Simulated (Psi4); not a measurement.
# FH2O2Si (SMILES O[Si](O)F) at UPBE0/aug-cc-pVDZ (density fitting, sweep point 2)

We compute a single-point energy of FH2O2Si. 

The results are computed with Psi4 1.11.

### Step 1. Starting point

FH2O2Si has 6 atoms, charge 0, and is taken as a doublet. SMILES: `O[Si](O)F`. Geometry: relaxed at PBE0-D4/def2-TZVP.

Bond lengths: O1–Si2 1.630 Å, Si2–O3 1.639 Å, Si2–F4 1.594 Å, O1–H5 0.959 Å, O3–H6 0.959 Å. Angles: O1–Si2–O3 107.8°, O1–Si2–F4 105.4°, O3–Si2–F4 111.3°, Si2–O1–H5 117.1°, Si2–O3–H6 117.8°.

### Step 2. The energy at UPBE0/aug-cc-pVDZ (density fitting, sweep point 2)

calc.dat

```
memory 1600 mb

molecule {
  0 2
  O     -0.887300     1.032000    -0.626300
  Si     0.382900     0.026200    -0.446500
  O      0.346300    -0.560700     1.083400
  F      0.159400    -1.133900    -1.516300
  H     -1.051600     1.658800     0.081100
  H      1.092300    -1.086600     1.378500
  units angstrom
  symmetry c1
}

set globals {
  basis     aug-cc-pVDZ
  reference uks
  scf_type  df
  soscf     true
}

energy('pbe0')
```

Launch:

```bash
$ psi4 -n 1 calc.dat calc.out
```

calc.out:

```text
Psi4 1.11 release

   => Loading Basis Set <=

    Name: AUG-CC-PVDZ
    Role: ORBITAL
    Keyword: BASIS

         ---------------------------------------------------------
                                   SCF
                              UKS Reference
                        1 Threads,   1525 MiB Core
         ---------------------------------------------------------

  ==> Geometry <==

    Molecular point group: c1
    Full point group: C1

    Geometry (in Angstrom), charge = 0, multiplicity = 2:

       Center              X                  Y                   Z               Mass
    ------------   -----------------  -----------------  -----------------  -----------------
         O           -0.950629576071     1.188755820101    -0.224764377859    15.994914619570
         SI           0.319570423929     0.182955820101    -0.044964377859    27.976926534650
         O            0.282970423929    -0.403944179899     1.484935622141    15.994914619570
         F            0.096070423929    -0.977144179899    -1.114764377859    18.998403162730
         H           -1.114929576071     1.815555820101     0.482635622141     1.007825032230
         H            1.028970423929    -0.929844179899     1.780035622141     1.007825032230

  Running in c1 symmetry.

  Rotational constants: A =      0.24984  B =      0.23666  C =      0.13297 [cm^-1]
  Rotational constants: A =   7489.92186  B =   7094.76714  C =   3986.38604 [MHz]
  Nuclear repulsion =  177.531812318365184

  Charge       = 0
  Multiplicity = 2
  Electrons    = 41
  Nalpha       = 21
  Nbeta        = 20

  ==> Algorithm <==

  SCF Algorithm Type is DF.
  DIIS enabled.
  MOM disabled.
  Fractional occupation disabled.
  Guess Type is SAD.
  Energy threshold   = 1.00e-06
  Density threshold  = 1.00e-06
  Integral threshold = 1.00e-12

  ==> Primary Basis <==

[... 56 lines left out ...]
    Weights Tolerance      =       1.00E-15
[... 54 lines left out ...]
                           Total Energy        Delta E     RMS |[F,P]|
[... 1 line left out ...]
   @DF-UKS iter SAD:  -540.11839664137347   -5.40118e+02   0.00000e+00
   @DF-UKS iter   1:  -540.39262417127395   -2.74228e-01   8.52831e-03 DIIS/ADIIS
   @DF-UKS iter   2:  -539.75577410724372    6.36850e-01   1.37995e-02 DIIS/ADIIS
   @DF-UKS iter   3:  -540.73926227796096   -9.83488e-01   8.41574e-04 DIIS/ADIIS
   @DF-UKS iter   4:  -540.74110955978892   -1.84728e-03   6.86288e-04 SOKS, nmicro=5
   @DF-UKS iter   5:  -540.74313054318293   -2.02098e-03   7.27376e-06 SOKS, nmicro=5
   @DF-UKS iter   6:  -540.74313127861922   -7.35436e-07   4.05389e-07 SOKS, nmicro=conv
  Energy and wave function converged.
[... 8 lines left out ...]
   @Spin Contamination Metric:   1.607144268E-03
   @S^2 Expected:                7.500000000E-01
   @S^2 Observed:                7.516071443E-01
   @S   Expected:                5.000000000E-01
   @S   Observed:                5.000000000E-01
[... 24 lines left out ...]
       1A    -66.361234     2A    -24.788524     3A    -19.251786
       4A    -19.247751     5A     -5.418045     6A     -3.754546
       7A     -3.753535     8A     -3.749303     9A     -1.228361
      10A     -1.069216    11A     -1.048880    12A     -0.614217
      13A     -0.561827    14A     -0.517449    15A     -0.461051
      16A     -0.455758    17A     -0.418845    18A     -0.407764
      19A     -0.377705    20A     -0.368077

    Beta Virtual:

      21A     -0.092169    22A     -0.001711    23A      0.004276
      24A      0.030479    25A      0.040654    26A      0.054520
      27A      0.086316    28A      0.101663    29A      0.104466
[... 27 lines of this table left out ...]
     111A      4.494885   112A      4.585908   113A      4.629577
     114A      4.657943

    Final Occupation by Irrep:
              A
    DOCC [    20 ]
    SOCC [     1 ]
    NA   [    21 ]
    NB   [    20 ]

  @DF-UKS Final Energy:  -540.74313127861922

   => Energetics <=

    Nuclear Repulsion Energy =            177.5318123183651835
    One-Electron Energy =               -1102.0907662538686509
    Two-Electron Energy =                 420.9461420414505142
    DFT Exchange-Correlation Energy =     -37.1303193845662634
    Empirical Dispersion Energy =           0.0000000000000000
    VV10 Nonlocal Energy =                  0.0000000000000000
    Total Energy =                       -540.7431312786192166

  UHF NO Occupations:
  HONO-2 :   19  A 1.9999099
  HONO-1 :   20  A 1.9994288
  HONO-0 :   21  A 1.0000000
  LUNO+0 :   22  A 0.0005712
  LUNO+1 :   23  A 0.0000901
  LUNO+2 :   24  A 0.0000569
  LUNO+3 :   25  A 0.0000333

Computation Completed

Properties will be evaluated at   0.000000,   0.000000,   0.000000 [a0]

Properties computed using the SCF density matrix

 Multipole Moments:

 ------------------------------------------------------------------------------------
     Multipole            Electronic (a.u.)      Nuclear  (a.u.)        Total (a.u.)
 ------------------------------------------------------------------------------------

 L = 1.  Multiply by 2.5417464519 to convert [e a0] to [Debye]
 Dipole X            :          0.6781449           -0.1674536            0.5106913
 Dipole Y            :         -1.4298798            1.7598804            0.3300006
 Dipole Z            :         -2.3849757            3.1778778            0.7929021
 Magnitude           :                                                    0.9991996

 ------------------------------------------------------------------------------------

	total time  =         14 seconds =       0.23 minutes

    Psi4 run time: 0:00:14.09
```

It took 15 s on 1 thread of Intel Xeon 6975P-C (Granite Rapids), shared host; peak memory 0.68 GiB.

### Step 3. Outcome

Level: UPBE0/aug-cc-pVDZ (density fitting, sweep point 2).

```
                          quantity          value
                      total energy  -540.74313 Eh
                     dipole moment         2.54 D
HOMO energy (highest over α and β)       -6.52 eV
 LUMO energy (lowest over α and β)       -2.51 eV
                              ⟨S²⟩          0.752
```
